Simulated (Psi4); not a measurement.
# SiHSF2 (SMILES F[SiH](F)[S]), step by step

Aim: a geometry optimisation (doublet SiHSF2, U-r2SCAN/cc-pVDZ), then a single-point energy (singlet [SiHSF2]+, r2SCAN/cc-pVDZ), then a structure relaxation (singlet [SiHSF2]+, r2SCAN/cc-pVDZ) of F2HSSi. 

Program for the calculation: Psi4 1.11.

## Step 1: The structure to begin with

SiHSF2 has 5 atoms, charge 0, and is taken as a doublet. As SMILES, `F[SiH](F)[S]`. The shape is that of a PBE0-D4/def2-TZVP optimisation. The run starts from this shape.

Bond lengths: F1–Si2 1.583 Å, Si2–F3 1.583 Å, Si2–S4 2.103 Å, Si2–H5 1.474 Å. Angles: F1–Si2–F3 105.5°, F1–Si2–S4 111.8°, F3–Si2–S4 111.9°, F1–Si2–H5 110.0°, F3–Si2–H5 110.0°, S4–Si2–H5 107.6°.

## Step 2: A geometry optimisation at U-r2SCAN/cc-pVDZ (density fitting) (run 1)

The input, input.dat:

```
memory 1600 MB

molecule geom {
  0 2
  F     -0.55690229    -0.83185744     2.86369097
  Si     0.16516206     0.01889726     0.08843918
  F      0.15231193     3.00938885     0.14286330
  S     -2.37387396    -1.42258583    -2.60838897
  H      2.70759959    -0.91330464    -0.56483914
  units bohr
}

set globals {
  basis     cc-pVDZ
  reference uks
}

E, wfn = opt("r2scan", return_wfn=True)
print_variables()
```

The run is started by

```
$ psi4 input.dat output.dat -n 1
```

output.dat:

```text
[...]
  Running in c1 symmetry.
[...]
  Nuclear repulsion =  219.048892468230804
[...]
  Multiplicity = 2
[...]
  Nalpha       = 25
  Nbeta        = 24
[...]
    Number of basis functions: 69
[...]
   @DF-UKS iter   1:  -887.85198146556456   -2.84282e-01   7.13056e-03 ADIIS/DIIS
[...]
   @DF-UKS iter   8:  -887.93971684245355   -1.81899e-12   3.80772e-09 DIIS
[...]
   @S^2 Observed:                7.546931552E-01
[...]
    Orbital Energies [Eh]
    ---------------------
    Alpha Occupied:
       1A    -88.602649     2A    -65.965635     3A    -24.512380
       4A    -24.512370     5A     -7.901215     6A     -5.855588
       7A     -5.843517     8A     -5.837356     9A     -5.321254
      10A     -3.665061    11A     -3.663846    12A     -3.661468
      13A     -1.166885    14A     -1.149956    15A     -0.721194
      16A     -0.532496    17A     -0.454625    18A     -0.443573
      19A     -0.423715    20A     -0.390250    21A     -0.385113
      22A     -0.378518    23A     -0.333687    24A     -0.320692
      25A     -0.278087
    Alpha Virtual:
[...]
  @DF-UKS Final Energy:  -887.93971684245355
   => Energetics <=
    Nuclear Repulsion Energy =            214.3257342065566320
    One-Electron Energy =               -1657.0260460505805895
    Two-Electron Energy =                 622.6161422843126729
    DFT Exchange-Correlation Energy =     -67.8555472827423500
    Empirical Dispersion Energy =           0.0000000000000000
    VV10 Nonlocal Energy =                  0.0000000000000000
    Total Energy =                       -887.9397168424535494
[...]
 Multipole Moments:
 ------------------------------------------------------------------------------------
     Multipole            Electronic (a.u.)      Nuclear  (a.u.)        Total (a.u.)
 ------------------------------------------------------------------------------------
 L = 1.  Multiply by 2.5417464519 to convert [e a0] to [Debye]
 Dipole X            :         -0.8820626            1.1621675            0.2801049
 Dipole Y            :          1.3281177           -1.6221344           -0.2940167
 Dipole Z            :          1.6451434           -1.9872293           -0.3420859
 Magnitude           :                                                    0.5309683
[...]
  -Total Gradient:
     Atom            X                  Y                   Z
    ------   -----------------  -----------------  -----------------
       1       -0.000107312814    -0.000190046931    -0.000305211989
       2       -0.000141762740    -0.000209375547    -0.000332325974
       3       -0.000108787725    -0.000197988477    -0.000299330689
       4        0.000007193916    -0.000225149370    -0.000315909078
       5       -0.000077579604    -0.000203058948    -0.000306872407
[...]
    Final optimized geometry and variables:
    Molecular point group: c1
    Full point group: C1
    Geometry (in Bohr), charge = 0, multiplicity = 2:
    F            0.201862649226    -0.813683002816     3.192138957429
    SI           0.946623886617     0.051847931610     0.319945140389
    F            0.932166975439     3.141854535460     0.390411951039
    S           -1.612751973502    -1.400794080966    -2.398044831269
    H            3.507198006321    -0.888843893345    -0.340702167689
  Variable Map:
  ----------------------------------------------------------------------------
  "CURRENT ENERGY"              =>    -887.939716842454
  "CURRENT REFERENCE ENERGY"    =>    -887.939716842454
  "DD SOLVATION ENERGY"         =>       0.000000000000
[...]
```

On the terminal:

```text
Optimizer: Optimization complete!
```

Wall time 53 s (1 thread of Intel Xeon Platinum 8488C (Sapphire Rapids), shared host); peak memory 0.75 GiB.

The path in brief:

```csv
step,energy from the first frame kept (eV),largest force (eV/Å)
0,0.0000,2.0890
1,-0.0992,0.6113
2,-0.1055,0.1178
3,-0.1057,0.0334
4,-0.1058,0.0233
5,-0.1059,0.0215
```

After the run. Bond lengths: F1–Si2 1.636 Å, Si2–F3 1.636 Å, Si2–S4 2.120 Å, Si2–H5 1.485 Å. Angles: F1–Si2–F3 104.9°, F1–Si2–S4 112.0°, F3–Si2–S4 112.0°, F1–Si2–H5 110.2°, F3–Si2–H5 110.2°, S4–Si2–H5 107.6°.

## Step 3: The singlet cation: the energy at r2SCAN/cc-pVDZ (density fitting) (run 2)

The input, calc.in:

```
memory 1600 mb

molecule geom {
  1 1
  F     -0.300862    -0.454675     1.558878
  Si     0.093249     0.003344     0.038979
  F      0.085599     1.638505     0.076268
  S     -1.261114    -0.765361    -1.399319
  H      1.448247    -0.494448    -0.310621
  symmetry c1
}

set {
  basis     cc-pVDZ
  reference rks
}

result, w = energy("r2scan", return_wfn=True)
```

The run is started by

```
$ psi4 calc.in calc.out -n 1
```

calc.out:

```text
Psi4 1.11 release

   => Loading Basis Set <=

    Name: CC-PVDZ
    Role: ORBITAL
    Keyword: BASIS

         ---------------------------------------------------------
                                   SCF
                              RKS Reference
                        1 Threads,   1525 MiB Core
         ---------------------------------------------------------

  ==> Geometry <==

    Molecular point group: c1
    Full point group: C1

    Geometry (in Angstrom), charge = 1, multiplicity = 1:

[... 86 lines left out ...]
    Weights Tolerance      =       1.00E-15
[... 57 lines left out ...]
   @DF-RKS iter   1:  -887.37642938201861    9.33440e-02   7.18124e-03 DIIS/ADIIS
[... 2 lines left out ...]
   @DF-RKS iter   4:  -887.10100362761204    3.62317e-01   8.41242e-03 DIIS/ADIIS
[... 2 lines left out ...]
   @DF-RKS iter   7:  -887.47033430147553   -1.12063e-02   1.36096e-03 DIIS/ADIIS
[... 3 lines left out ...]
   @DF-RKS iter  91:  -887.48463038709656   -1.30836e-02   9.22356e-04 DIIS/ADIIS
[... 2 lines left out ...]
   @DF-RKS iter  94:  -887.46885364802654    1.69789e-03   1.52767e-03 DIIS/ADIIS
[... 2 lines left out ...]
   @DF-RKS iter  97:  -887.46252486846902    6.67370e-03   2.34713e-03 DIIS/ADIIS
[... 2 lines left out ...]
   @DF-RKS iter 100:  -887.47877955487843   -6.09928e-03   1.38545e-03 DIIS/ADIIS
[... 1 line left out ...]
PsiException: Could not converge SCF iterations in 100 iterations.

  Failed to converge.

psi4.driver.p4util.exceptions.SCFConvergenceError: Could not converge SCF iterations in 100 iterations.

Printing out the relevant lines from the Psithon --> Python processed input file:
      symmetry c1
    ""","geom")
    core.IO.set_default_namespace("geom")
    core.set_global_option("BASIS", "cc-pVDZ")
    core.set_global_option("REFERENCE", "rks")
--> result, w = energy("r2scan", return_wfn=True)

!-------------------------------------------------------!
!                                                       !
!  Could not converge SCF iterations in 100 iterations. !
!                                                       !
!-------------------------------------------------------!

    Psi4 run time: 0:00:38.05
```

It took 39 s on 1 thread of Intel Xeon Platinum 8488C (Sapphire Rapids), shared host; peak memory 0.71 GiB.

No converged result was reached.

## Step 4: The singlet cation: a geometry optimisation at r2SCAN/cc-pVDZ (density fitting) (run 3)

The input, calc.py:

```python
import psi4

psi4.set_memory('1600 MB')
psi4.set_num_threads(1)
psi4.set_output_file('run.log', False)

molecule = psi4.geometry("""
1 1
F     -0.300862    -0.454675     1.558878
Si     0.093249     0.003344     0.038979
F      0.085599     1.638505     0.076268
S     -1.261114    -0.765361    -1.399319
H      1.448247    -0.494448    -0.310621
symmetry c1
""")

psi4.set_options(dict(basis='cc-pVDZ'))

E = psi4.optimize('R2SCAN', molecule=molecule)
print('E =', round(E, 9))
print(molecule.to_string(dtype='xyz', units='Angstrom'))
```

The run is started by

```
$ python calc.py
```

run.log:

```text
-----------------------------------------

    			 OPTKING 3.0: for geometry optimizations

    			        with contributions from

    			-----------------------------------------

[... 142 lines left out ...]
    Weights Tolerance      =       1.00E-15
[... 57 lines left out ...]
   @DF-RKS iter   1:  -887.37642938201861    9.33440e-02   7.18124e-03 DIIS/ADIIS
[... 2 lines left out ...]
   @DF-RKS iter   4:  -887.10100362761204    3.62317e-01   8.41242e-03 DIIS/ADIIS
[... 2 lines left out ...]
   @DF-RKS iter   7:  -887.47033430147553   -1.12063e-02   1.36096e-03 DIIS/ADIIS
[... 3 lines left out ...]
   @DF-RKS iter  91:  -887.48463038709656   -1.30836e-02   9.22356e-04 DIIS/ADIIS
[... 2 lines left out ...]
   @DF-RKS iter  94:  -887.46885364802654    1.69789e-03   1.52767e-03 DIIS/ADIIS
[... 2 lines left out ...]
   @DF-RKS iter  97:  -887.46252486846902    6.67370e-03   2.34713e-03 DIIS/ADIIS
[... 2 lines left out ...]
   @DF-RKS iter 100:  -887.47877955487843   -6.09928e-03   1.38545e-03 DIIS/ADIIS
[... 1 line left out ...]
PsiException: Could not converge SCF iterations in 100 iterations.

  Failed to converge.
```

On the terminal:

```text
Traceback (most recent call last):
  File "calc.py", line 19, in <module>
    E = psi4.optimize('R2SCAN', molecule=molecule)
psi4.driver.p4util.exceptions.SCFConvergenceError: Could not converge SCF iterations in 100 iterations.
```

Wall time 40 s (1 thread of Intel Xeon Platinum 8488C (Sapphire Rapids), shared host); peak memory 0.72 GiB.

The iterations ended before the threshold was met.

## Step 5: Summary of results

```
                                                   quantity                      value
           run 1, U-r2SCAN/cc-pVDZ: total energy at the end              -887.93972 Eh
                     run 1, U-r2SCAN/cc-pVDZ: dipole moment                     1.35 D
run 1, U-r2SCAN/cc-pVDZ: HOMO energy (highest over α and β)                   -7.17 eV
 run 1, U-r2SCAN/cc-pVDZ: LUMO energy (lowest over α and β)                   -6.14 eV
                              run 1, U-r2SCAN/cc-pVDZ: ⟨S²⟩                      0.755
                                      singlet cation, run 2  no result (not converged)
                                      singlet cation, run 3  no result (not converged)
```

What this shows: The optimisation (run 1, U-r2SCAN/cc-pVDZ) took 6 steps and changed the energy by -0.106 eV. 2 of the 3 runs did not end normally.
